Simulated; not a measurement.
# YSnS3: a trial structure relaxed, part 2 of 3

Aim: relax YSnS3 from this start, calcite type (R-3c, No. 167), and see where it ends.

DFT PBE, scalar-relativistic, plane waves, PAW. The steps go on from the part before.

### 3 Rough relaxation on the coarse mesh

Contents of input.yaml:

```yaml
crystal:
  lattice:
    - [3.1276139886, 1.8057287782, 7.231529195]
    - [-3.1276139886, 1.8057287782, 7.231529195]
    - [0.0, -3.6114575564, 7.231529195]
  atoms:
    - { symbol: "Y", position: [0.0, 0.0, 0.0] }
    - { symbol: "Y", position: [0.5, 0.5, 0.5] }
    - { symbol: Sn, position: [0.25, 0.25, 0.25] }
    - { symbol: Sn, position: [0.75, 0.75, 0.75] }
    - { symbol: S, position: [0.512, 0.988, 0.25] }
    - { symbol: S, position: [0.25, 0.512, 0.988] }
    - { symbol: S, position: [0.988, 0.25, 0.512] }
    - { symbol: S, position: [0.488, 0.012, 0.75] }
    - { symbol: S, position: [0.75, 0.488, 0.012] }
    - { symbol: S, position: [0.012, 0.75, 0.488] }
basis:
  ecutwfc: 420
kpoints:
  mp_grid: { grid: [3, 3, 3] }
hamiltonian:
  xc: pbe
scf:
  occupations: { method: gaussian, width: 0.1 }
  lower_state_search: "off"
output:
  forces: true
  stress: true
  eigenvalues: true
relax:
  adjacent_minimum: "off"
  f_tol: 0.04
  max_steps: 70
  cell: { stress_tol: 0.4 }
```

Run with:

```console
$ dft run input.yaml --threads 1 --pin off --max-ram 2560MiB --backend cpu --events-out ev --progress --plain --runs-dir out
```

The log of the run:

```text
Warning: RAYON_NUM_THREADS=1 ignored (pool sized by the plan → 1); use --threads N
Engine: dft, aarch64-unknown-linux-gnu
Pseudopotentials: kind: paw
Pseudopotential: Y, paw, valence charge 11, recommended cutoff 420 eV (normal), Y.paw
Pseudopotential: Sn, paw, valence charge 14, recommended cutoff 420 eV (normal), Sn.paw
Pseudopotential: S, paw, valence charge 6, recommended cutoff 420 eV (normal), S.paw
Functional definition: PBE
  parameter kappa = 0.804
  parameter beta = 0.06672455060314922
  exchange = pbe_x(kappa = kappa, mu = beta*pi^2/3)
  correlation = pbe_c(beta = beta)
Crystal: 10 atoms, lattice volume = 245.046 Å³
Basis set: ecut = 420 eV, 4753 PW (Γ), exchange–correlation on 120×120×120 points (8 copies of the dense FFT grid, shifted against one another)
Bands: 53, of which v1, the nominal top of the filled ones, is band 43 counted from 1 (42 counted from 0)
Symmetry: 12 space group operations
Space group: R-3c (ITA 167), of the structure as read, at distance tolerance 6.3e-5 Å
k-points: 6 of 27
Non-local potential: Y, projectors of the file, l = 0: 3, l = 1: 2, l = 2: 2, l = 3: 1
Non-local potential: Sn, projectors of the file, l = 0: 2, l = 1: 2, l = 2: 2, l = 3: 2
Non-local potential: S, projectors of the file, l = 0: 2, l = 1: 2, l = 2: 2
PAW form: soft (Blöchl's): semilocal exchange-correlation on the pseudo side does not see the compensation charge
PAW one-centre angular grid: Y, 590 points (default); XC on 64 Gauss nodes
PAW one-centre angular grid: Sn, 590 points (default); XC on 64 Gauss nodes
PAW one-centre angular grid: S, 110 points (default); XC on 64 Gauss nodes
Initial density: superposition of atomic densities (neutral atoms: chi_scale 0, normalization atom), corrected by the library's trained network
Initial wavefunctions: pseudopotential atomic-orbital guess
Functional: x = pbe(κ = 0.804, μ = 0.2195149727645171), c = pbe(β = 0.06672455060314922)
SCF iter   1: F=—  HF=-25097.899495 eV  |F-HF|=—  |Δ(HF+E_count)|=         —  Δρ=6.85e-3  dr2=2.00e-1  ethr=1.77e-3  ⟨swp⟩=11.5  Hψ=1805  notcnv=0
preconditioner: auto → Kerker (q_TF=auto, 2.291 Å⁻¹)  [metal: Δε(μ)=0.029 eV  Ē_g=8.114 eV  σ=0.100 eV  W_gap=0.16  n_scr=46 (ndim 8)  ℏωp=16.1 eV  f_vac=0.009  D(μ)=11.98/eV (n_scr^D=96)]
SCF iter   2: F=—  HF=-25097.876045 eV  |F-HF|=—  |Δ(HF+E_count)|=   2.35e-2  Δρ=4.29e-3  dr2=8.10e-2  ethr=2.33e-4  ⟨swp⟩=1.2  Hψ=370  notcnv=0  defer=2
SCF iter   3: F=—  HF=-25097.860583 eV  |F-HF|=—  |Δ(HF+E_count)|=   1.55e-2  Δρ=8.13e-4  dr2=2.68e-3  ethr=9.42e-5  ⟨swp⟩=2.3  Hψ=456  notcnv=0  defer=2
SCF iter   4: F=—  HF=-25097.862150 eV  |F-HF|=—  |Δ(HF+E_count)|=   1.57e-3  Δρ=3.67e-4  dr2=5.54e-4  ethr=3.11e-6  ⟨swp⟩=2.5  Hψ=465  notcnv=0  defer=2
SCF iter   5: F=—  HF=-25097.862588 eV  |F-HF|=—  |Δ(HF+E_count)|=   4.38e-4  Δρ=9.60e-5  dr2=3.74e-5  ethr=6.44e-7  ⟨swp⟩=2.2  Hψ=427  notcnv=0  defer=2
SCF iter   6: F=—  HF=-25097.862559 eV  |F-HF|=—  |Δ(HF+E_count)|=   2.92e-5  Δρ=3.51e-5  dr2=5.42e-6  ethr=4.35e-8  ⟨swp⟩=2.3  Hψ=584  notcnv=0  defer=9
SCF iter   7: F=—  HF=-25097.862563 eV  |F-HF|=—  |Δ(HF+E_count)|=   4.35e-6  Δρ=1.12e-5  dr2=5.86e-7  ethr=6.31e-9  ⟨swp⟩=2.7  Hψ=456  notcnv=0  defer=9
SCF iter   8: F=-25097.862564 eV  HF=-25097.862564 eV  |F-HF|=3.49e-8  |Δ(HF+E_count)|=   3.99e-7  Δρ=3.61e-6  dr2=7.01e-8  ethr=1.16e-10  ⟨swp⟩=15.5  Hψ=1731  notcnv=0
SCF 1 converged in 8 iterations: F = -25097.862564 eV  dr2 = 7.01e-8
relax step   1: F+E_penalty+E_count = -25097.86256363 eV  Δ(F+E_penalty+E_count) = +0.000e0 eV  max|allowed force component| = 5.203e1 eV/Å  Δτ_max = 0.0000 Å  P = +106.865 GPa  Ω = 245.046 Å³  (8 SCF iters, dr2 threshold 1.00e-7 eV, accepted)
Crystal: 10 atoms, lattice volume = 256.677 Å³
Basis set: ecut = 420 eV, 5041 PW (Γ), exchange–correlation on 120×120×120 points (8 copies of the dense FFT grid, shifted against one another)
Initial density: handed on by an earlier stage of this run
Initial wavefunctions: those handed on with the density
iter 1 solved again at ethr=1.10e-3 eV; its pass at ethr=3.10e-3 eV (dr2=9.44e-1 eV) is discarded
SCF iter   1: F=—  HF=-25146.524906 eV  |F-HF|=—  |Δ(HF+E_count)|=         —  Δρ=2.06e-2  dr2=9.49e-1  ethr=1.10e-3  ⟨swp⟩=1.0  Hψ=2043  notcnv=0
preconditioner: auto → LDOS  [metal: Δε(μ)=0.058 eV  Ē_g=7.935 eV  σ=0.100 eV  W_gap=0.30  n_scr=46 (ndim 8)  ℏωp=15.7 eV  f_vac=0.016  D(μ)=12.55/eV (n_scr^D=96)  β→1.0]
SCF iter   2: F=—  HF=-25146.355621 eV  |F-HF|=—  |Δ(HF+E_count)|=   1.69e-1  Δρ=1.07e-2  dr2=5.40e-1  ethr=1.10e-3  ⟨swp⟩=3.7  Hψ=684  notcnv=0
SCF iter   3: F=—  HF=-25146.212422 eV  |F-HF|=—  |Δ(HF+E_count)|=   1.43e-1  Δρ=2.60e-3  dr2=3.49e-2  ethr=6.28e-4  ⟨swp⟩=3.3  Hψ=584  notcnv=0  defer=8
SCF iter   4: F=—  HF=-25146.209287 eV  |F-HF|=—  |Δ(HF+E_count)|=   3.13e-3  Δρ=1.30e-3  dr2=1.63e-2  ethr=4.05e-5  ⟨swp⟩=2.3  Hψ=504  notcnv=0  defer=8
SCF iter   5: F=—  HF=-25146.207158 eV  |F-HF|=—  |Δ(HF+E_count)|=   2.13e-3  Δρ=6.98e-4  dr2=3.66e-3  ethr=1.89e-5  ⟨swp⟩=2.0  Hψ=326  notcnv=0  defer=8
SCF iter   6: F=—  HF=-25146.206498 eV  |F-HF|=—  |Δ(HF+E_count)|=   6.60e-4  Δρ=3.34e-4  dr2=4.80e-4  ethr=4.25e-6  ⟨swp⟩=2.0  Hψ=521  notcnv=0  defer=8
SCF iter   7: F=—  HF=-25146.206395 eV  |F-HF|=—  |Δ(HF+E_count)|=   1.03e-4  Δρ=1.50e-4  dr2=1.10e-4  ethr=5.58e-7  ⟨swp⟩=2.0  Hψ=556  notcnv=0  defer=8
SCF iter   8: F=—  HF=-25146.206395 eV  |F-HF|=—  |Δ(HF+E_count)|=   2.04e-7  Δρ=4.04e-5  dr2=7.47e-6  ethr=1.28e-7  ⟨swp⟩=2.8  Hψ=598  notcnv=0  defer=8
SCF iter   9: F=-25146.206395 eV  HF=-25146.206395 eV  |F-HF|=5.42e-8  |Δ(HF+E_count)|=   4.38e-7  Δρ=1.37e-5  dr2=5.27e-7  ethr=1.16e-9  ⟨swp⟩=12.7  Hψ=1737  notcnv=0
SCF 2 converged in 9 iterations: F = -25146.206395 eV  dr2 = 5.27e-7
relax step   2: F+E_penalty+E_count = -25146.20639470 eV  Δ(F+E_penalty+E_count) = -4.834e1 eV  max|allowed force component| = 1.921e1 eV/Å  Δτ_max = 0.1989 Å  P = +40.948 GPa  Ω = 256.677 Å³  energy of the carried Pulay correction = -1.694e-2 eV  (9 SCF iters, dr2 threshold 1.00e-6 eV, accepted)
Crystal: 10 atoms, lattice volume = 269.184 Å³
Basis set: ecut = 420 eV, 5273 PW (Γ), exchange–correlation on 120×120×120 points (8 copies of the dense FFT grid, shifted against one another)
iter 1 solved again at ethr=4.11e-4 eV; its pass at ethr=3.10e-3 eV (dr2=3.54e-1 eV) is discarded
SCF iter   1: F=—  HF=-25159.162322 eV  |F-HF|=—  |Δ(HF+E_count)|=         —  Δρ=1.05e-2  dr2=3.54e-1  ethr=4.11e-4  ⟨swp⟩=1.0  Hψ=2165  notcnv=0
preconditioner: auto → Kerker (q_TF=auto, 2.256 Å⁻¹)  [metal: Δε(μ)=0.010 eV  Ē_g=8.360 eV  σ=0.100 eV  W_gap=0.06  n_scr=58 (ndim 8)  ℏωp=16.0 eV  f_vac=0.000  D(μ)=10.39/eV (n_scr^D=88)]
SCF iter   2: F=—  HF=-25159.071528 eV  |F-HF|=—  |Δ(HF+E_count)|=   9.08e-2  Δρ=5.57e-3  dr2=1.06e-1  ethr=4.11e-4  ⟨swp⟩=2.0  Hψ=462  notcnv=0
SCF iter   3: F=—  HF=-25159.038495 eV  |F-HF|=—  |Δ(HF+E_count)|=   3.30e-2  Δρ=9.22e-4  dr2=4.30e-3  ethr=1.23e-4  ⟨swp⟩=2.0  Hψ=477  notcnv=0
SCF iter   4: F=—  HF=-25159.039529 eV  |F-HF|=—  |Δ(HF+E_count)|=   1.03e-3  Δρ=3.07e-4  dr2=4.61e-4  ethr=5.00e-6  ⟨swp⟩=2.0  Hψ=427  notcnv=0
SCF iter   5: F=—  HF=-25159.039755 eV  |F-HF|=—  |Δ(HF+E_count)|=   2.26e-4  Δρ=1.01e-4  dr2=3.02e-5  ethr=5.36e-7  ⟨swp⟩=2.0  Hψ=529  notcnv=0
SCF iter   6: F=—  HF=-25159.039773 eV  |F-HF|=—  |Δ(HF+E_count)|=   1.77e-5  Δρ=2.57e-5  dr2=2.46e-6  ethr=3.51e-8  ⟨swp⟩=2.0  Hψ=533  notcnv=0
SCF iter   7: F=-25159.039777 eV  HF=-25159.039777 eV  |F-HF|=3.06e-7  |Δ(HF+E_count)|=   3.64e-6  Δρ=8.21e-6  dr2=3.14e-7  ethr=1.16e-9  ⟨swp⟩=8.7  Hψ=1359  notcnv=0
SCF 3 converged in 7 iterations: F = -25159.039777 eV  dr2 = 3.14e-7
relax step   3: F+E_penalty+E_count = -25159.03977681 eV  Δ(F+E_penalty+E_count) = -1.283e1 eV  max|allowed force component| = 9.079e0 eV/Å  Δτ_max = 0.0671 Å  P = +17.002 GPa  Ω = 269.184 Å³  energy of the carried Pulay correction = -3.430e-2 eV  (7 SCF iters, dr2 threshold 1.00e-6 eV, accepted)
[... 12 lines left out ...]
relax step   4: F+E_penalty+E_count = -25164.98251221 eV  Δ(F+E_penalty+E_count) = -5.943e0 eV  max|allowed force component| = 3.857e0 eV/Å  Δτ_max = 0.1560 Å  P = +10.171 GPa  Ω = 251.397 Å³  energy of the carried Pulay correction = -9.348e-3 eV  (7 SCF iters, dr2 threshold 1.00e-6 eV, accepted)
[... 11 lines left out ...]
relax step   5: F+E_penalty+E_count = -25167.14513491 eV  Δ(F+E_penalty+E_count) = -2.163e0 eV  max|allowed force component| = 2.067e0 eV/Å  Δτ_max = 0.0562 Å  P = +5.776 GPa  Ω = 252.027 Å³  energy of the carried Pulay correction = -1.026e-2 eV  (6 SCF iters, dr2 threshold 1.00e-6 eV, accepted)
[... 11 lines left out ...]
relax step   6: F+E_penalty+E_count = -25168.38420450 eV  Δ(F+E_penalty+E_count) = -1.239e0 eV  max|allowed force component| = 2.476e-2 eV/Å  Δτ_max = 0.1471 Å  P = -1.323 GPa  Ω = 265.549 Å³  energy of the carried Pulay correction = -2.934e-2 eV  (6 SCF iters, dr2 threshold 1.00e-6 eV, accepted)
[... 12 lines left out ...]
relax step   7: F+E_penalty+E_count = -25168.43800380 eV  Δ(F+E_penalty+E_count) = -5.380e-2 eV  max|allowed force component| = 3.936e-2 eV/Å  Δτ_max = 0.0135 Å  P = -0.154 GPa  Ω = 262.209 Å³  energy of the carried Pulay correction = -2.472e-2 eV  (6 SCF iters, dr2 threshold 1.00e-6 eV, accepted)
[... 13 lines left out ...]
relax step   8: F+E_penalty+E_count = -25168.44961088 eV  Δ(F+E_penalty+E_count) = -1.161e-2 eV  max|allowed force component| = 4.203e-2 eV/Å  Δτ_max = 0.0000 Å  P = -0.311 GPa  Ω = 262.209 Å³  stress off target by 4.48e-1 GPa  SCF on the basis re-selected at this cell (its energy is not comparable with the rows above)  (6 SCF iters)
[... 14 lines left out ...]
relax step   9: F+E_penalty+E_count = -25168.45236452 eV  Δ(F+E_penalty+E_count) = -2.754e-3 eV  max|allowed force component| = 8.967e-3 eV/Å  Δτ_max = 0.0017 Å  P = +0.012 GPa  Ω = 261.287 Å³  energy of the carried Pulay correction = +9.775e-5 eV  (6 SCF iters, dr2 threshold 5.02e-7 eV, accepted)
iter 1 solved again at ethr=1.21e-7 eV; its pass at ethr=3.10e-3 eV (dr2=1.04e-4 eV) is discarded
SCF iter   1: F=—  HF=-25168.452301 eV  |F-HF|=—  |Δ(HF+E_count)|=         —  Δρ=4.94e-6  dr2=9.65e-9  ethr=1.21e-7  ⟨swp⟩=4.2  Hψ=2219  notcnv=0
eigensolver tolerance schedule: the retry pair's looser diagonalisation over-reported the residual by 10752.21 of it (diagonalisation noise at 0.72 of the residual, at the tolerance the schedule requests for it); recorded, not acted on — ethr = c·dr2/N_el stays at c = 1.0e-1
SCF iter   2: F=—  HF=-25168.452244 eV  |F-HF|=—  |Δ(HF+E_count)|=   5.73e-5  Δρ=2.58e-6  dr2=3.23e-9  ethr=1.12e-11  ⟨swp⟩=3.7  Hψ=769  notcnv=0
iter 3 did not close the SCF: its close was put off for the readings that it lacked (scf_convergence_deferred on its scf_iter line)
SCF iter   3: F=-25168.452244 eV  HF=-25168.452244 eV  |F-HF|=2.66e-9  |Δ(HF+E_count)|=   2.83e-8  Δρ=8.12e-7  dr2=3.70e-10  ethr=3.76e-12  ⟨swp⟩=2.2  Hψ=471  notcnv=0
iter 4 did not close the SCF: its close was put off for the readings that it lacked (scf_convergence_deferred on its scf_iter line)
SCF iter   4: F=-25168.452244 eV  HF=-25168.452244 eV  |F-HF|=1.46e-11  |Δ(HF+E_count)|=   2.72e-9  Δρ=7.32e-8  dr2=2.16e-11  ethr=1.00e-12  ⟨swp⟩=2.0  Hψ=424  notcnv=0
iter 5 did not close the SCF: its close was put off for the readings that it lacked (scf_convergence_deferred on its scf_iter line)
SCF iter   5: F=-25168.452244 eV  HF=-25168.452244 eV  |F-HF|=1.09e-11  |Δ(HF+E_count)|=  1.46e-11  Δρ=2.16e-8  dr2=2.06e-12  ethr=1.00e-12  ⟨swp⟩=1.0  Hψ=318  notcnv=0
iter 6 did not close the SCF: its close was put off for the readings that it lacked (scf_convergence_deferred on its scf_iter line)
SCF iter   6: F=-25168.452244 eV  HF=-25168.452244 eV  |F-HF|=7.28e-12  |Δ(HF+E_count)|=  7.28e-12  Δρ=4.33e-9  dr2=4.56e-14  ethr=1.00e-12  ⟨swp⟩=1.0  Hψ=318  notcnv=0
SCF iter   7: F=-25168.452244 eV  HF=-25168.452244 eV  |F-HF|=3.64e-12  |Δ(HF+E_count)|=    0.00e0  Δρ=9.44e-10  dr2=2.19e-15  ethr=1.00e-12  ⟨swp⟩=2.0  Hψ=724  notcnv=0
SCF 10 converged in 7 iterations: F = -25168.452244 eV  dr2 = 2.19e-15
relax step  10: F+E_penalty+E_count = -25168.45224407 eV  Δ(F+E_penalty+E_count) = +1.204e-4 eV  max|allowed force component| = 8.934e-3 eV/Å  Δτ_max = 0.0000 Å  P = +0.013 GPa  Ω = 261.287 Å³  stress off target by 2.96e-2 GPa  SCF on the basis re-selected at this cell (its energy is not comparable with the rows above)  (7 SCF iters)
basis re-selected at this cell: Δ(F+E_penalty+E_count) = +1.204e-4 eV, ΔP = +0.000 GPa vs the last step (what re-selecting the basis moved, of the pressure what is left beyond the Pulay correction that the steps carried, after the strain that the cell walked since its last selection, with what the two solves' SCF thresholds leave and, on support functions, any second-order correction that the steps lacked; it is no measure of the basis error at this ecutwfc). This SCF's stress stands 2.96e-2 GPa from its target on what of the cell is left free (relax.cell.stress_tol is 4.00e-1 GPa) and its largest allowed force component is 8.93e-3 eV/Å (relax.f_tol is 4.00e-2 eV/Å): within both
SCF converged after 7 iterations
Free energy (F): -25168.452244 eV
Harris-Foulkes:  -25168.452244 eV  (|F-HF|=3.64e-12)
Internal energy: -25168.434197 eV  (E = F + TS)
E sigma→0 (E₀):  -25168.443221 eV
Entropy (-TS):   -0.018047 eV (-1.805 meV/atom)
Fermi energy:    6.679312 eV
--- Per-component energies (eV) ---
  E_band       = -564.722956
  E_kinetic    = 1618.435331
  E_local      = -4359.056308  (includes V_loc(G=0)·N_el)
  E_nonlocal   = 205.114940
  E_hartree    = 1963.639352
  E_xc         = -1694.364734
  E_vxc        = -1113.935418  (∫ρ·V_xc dr)
  E_paw        = -17522.746450  (= ΣΔE_a)
  E_vpaw       = -842.560220  (= ΣTr[D̂ρ^β])
  E_aug_tail   = 0.000014  (compensation charges beyond the density's cutoff)
  E_ewald      = -5379.456342
  E_smearing   = -0.018047  (= −TS)
  E_closure    = 0.000000  (closes the sum)
  Σ components = -25168.452244   (vs F -25168.452244, Δ=0.00e0)
--- Forces (eV/Å), atoms counted from 1 ---
  atom   1  Y      0.00000000    -0.00000000     0.00000000
  atom   2  Y     -0.00000000     0.00000000     0.00000000
  atom   3  Sn    -0.00000000    -0.00000000     0.00000000
  atom   4  Sn     0.00000000     0.00000000    -0.00000000
  atom   5  S     -0.00893379    -0.00000000     0.00000000
  atom   6  S      0.00446690    -0.00773689     0.00000000
  atom   7  S      0.00446690     0.00773689     0.00000000
  atom   8  S      0.00893379     0.00000000    -0.00000000
  atom   9  S     -0.00446690     0.00773689    -0.00000000
  atom  10  S     -0.00446690    -0.00773689    -0.00000000
  max |Σ_I F_I| component: 9.54e-18 eV/Å
--- Stress (GPa, compression-positive) ---
        0.004171      -0.000000      -0.000000
       -0.000000       0.004171       0.000000
       -0.000000       0.000000       0.029596
  P = ⅓ Tr σ = 0.0126 GPa (0.126 kbar)
--- Band table (eV; the first three rows and the last of 6) ---
  k-point 0: bands = ["-35.6777", "-35.6767", "-15.7498", "-15.7443", "-15.7443", "-15.7163", "-15.7118", "-15.7118", "-15.3518", "-15.3517", "-15.2858", "-15.2858", "-15.2841", "-15.2841", "-15.2053", "-15.2053", "-15.2034", "-15.2034", "-6.3948", "-5.4298", "-5.4298", "-5.3664", "-5.1630", "-5.1630", "-0.4308", "0.2074", "2.2590", "2.2590", "2.2600", "2.7691", "2.7691", "2.9973", "3.5827", "3.5827", "3.9595", "4.9069", "4.9069", "5.0788", "5.0788", "5.5568", "5.5568", "5.9290", "6.4443", "7.0196", "7.9687", "8.9362", "8.9362", "9.2043", "9.4348", "9.6162", "9.6162", "10.9583", "10.9938"]
  k-point 1: bands = ["-35.6775", "-35.6770", "-15.7413", "-15.7362", "-15.7359", "-15.7248", "-15.7203", "-15.7198", "-15.3521", "-15.3515", "-15.2854", "-15.2854", "-15.2847", "-15.2845", "-15.2050", "-15.2048", "-15.2044", "-15.2042", "-6.1176", "-5.6351", "-5.3667", "-5.3540", "-5.3072", "-5.2722", "-0.4054", "-0.0414", "2.4641", "2.4705", "2.7010", "2.9778", "3.2905", "3.6353", "3.7203", "3.7631", "3.9627", "4.0417", "4.4955", "4.5815", "4.7050", "5.2443", "5.4415", "5.5310", "6.7242", "6.8017", "7.9599", "8.8257", "9.0582", "9.3531", "9.6061", "9.7133", "9.7607", "10.1362", "10.3509"]
  k-point 2: bands = ["-35.6775", "-35.6770", "-15.7482", "-15.7447", "-15.7396", "-15.7198", "-15.7143", "-15.7112", "-15.3525", "-15.3514", "-15.2857", "-15.2852", "-15.2849", "-15.2842", "-15.2054", "-15.2046", "-15.2045", "-15.2038", "-6.0555", "-5.6373", "-5.4647", "-5.3583", "-5.3258", "-5.2277", "-0.4743", "0.0286", "2.3531", "2.7460", "2.9175", "3.0196", "3.1593", "3.3475", "3.6920", "3.6953", "4.1531", "4.2776", "4.3863", "4.4817", "4.9856", "5.1444", "5.2896", "5.4550", "6.4726", "6.9261", "7.8099", "8.7578", "8.9962", "9.0687", "9.5324", "9.5727", "10.0663", "10.2538", "10.5844"]
  k-point 5: bands = ["-35.6772", "-35.6772", "-15.7477", "-15.7403", "-15.7365", "-15.7222", "-15.7194", "-15.7117", "-15.3523", "-15.3519", "-15.2855", "-15.2853", "-15.2846", "-15.2846", "-15.2053", "-15.2046", "-15.2045", "-15.2040", "-5.8684", "-5.7104", "-5.5779", "-5.3818", "-5.3092", "-5.2544", "-0.3058", "-0.1745", "2.5133", "2.7953", "2.9407", "3.1314", "3.1730", "3.4471", "3.6030", "3.9339", "4.1978", "4.2573", "4.4104", "4.4879", "4.7458", "4.9555", "5.0598", "5.2366", "6.5444", "6.9159", "7.9492", "8.1949", "9.1647", "9.2985", "9.4058", "9.5598", "10.2990", "10.3179", "10.5797"]
--- Relaxed structure (8 steps of the walk, 8 accepted, 2 SCFs on fresh bases) ---
  F+E_penalty+E_count = -25168.45224407 eV   max|allowed force component| = 8.934e-3 eV/Å   (the final SCF, on the basis selected at the relaxed cell)
  cell:  # Å, volume = 261.2871 Å³
    - [3.5224648198826625, 2.033696011970242, 6.07902683171997]
    - [-3.5224648198826625, 2.033696011970242, 6.07902683171997]
    - [2.7315664468087864e-33, -4.067392023940483, 6.07902683171997]
  atoms:
    - { symbol: Y, position: [4.3294507805360943e-19, -3.608942461304817e-19, -7.205083192312575e-20] }
    - { symbol: Y, position: [0.5, 0.5, 0.5] }
    - { symbol: Sn, position: [0.25, 0.25, 0.25] }
    - { symbol: Sn, position: [0.7500000000000001, 0.7500000000000001, 0.7500000000000001] }
    - { symbol: S, position: [0.6138405899032542, 0.8861594100967459, 0.2500000000000001] }
    - { symbol: S, position: [0.24999999999999994, 0.6138405899032542, 0.8861594100967458] }
    - { symbol: S, position: [0.886159410096746, 0.25000000000000006, 0.6138405899032541] }
    - { symbol: S, position: [0.3861594100967459, 0.11384058990325419, 0.75] }
    - { symbol: S, position: [0.75, 0.3861594100967458, 0.11384058990325413] }
    - { symbol: S, position: [0.11384058990325402, 0.75, 0.3861594100967459] }
```

Wall time 75 s (1 thread of Arm Neoverse V1, shared host); peak memory 0.58 GiB.

Step by step:

```csv
step,energy from step 1 (eV/cell),largest force component (eV/Å),pressure (GPa),volume (Å³)
1,0.0000,52.0317,106.87,245.05
2,-48.3438,19.2065,40.95,256.68
3,-61.1772,9.0792,17.00,269.18
4,-67.1199,3.8569,10.17,251.40
5,-69.2826,2.0670,5.78,252.03
6,-70.5216,0.0248,-1.32,265.55
7,-70.5754,0.0394,-0.15,262.21
8,-70.5870,0.0420,-0.31,262.21
9,-70.5898,0.0090,0.01,261.29
10,-70.5897,0.0089,0.01,261.29
```

Step 1 is the start. Steps 8, 10 each repeat the geometry before them on a plane-wave basis chosen anew, so the energy can jump there without any move.

Lengths and angles in the start's conventional setting:

|  | before | after | change |
| --- | --- | --- | --- |
| a (Å) | 6.255 | 7.045 | +12.6 % |
| b (Å) | 6.255 | 7.045 | +12.6 % |
| c (Å) | 21.695 | 18.237 | -15.9 % |
| volume (Å³/atom) | 24.50 | 26.13 | +6.6 % |
| shortest distance (Å) | 1.639 | 2.563 | +56.4 % |
| space group (0.01 Å) | R-3c | R-3c | same |

Forces and stress were held to the start's 12 operations: a distortion of lower symmetry was not tested.

(Continued in part 3 of 3.)
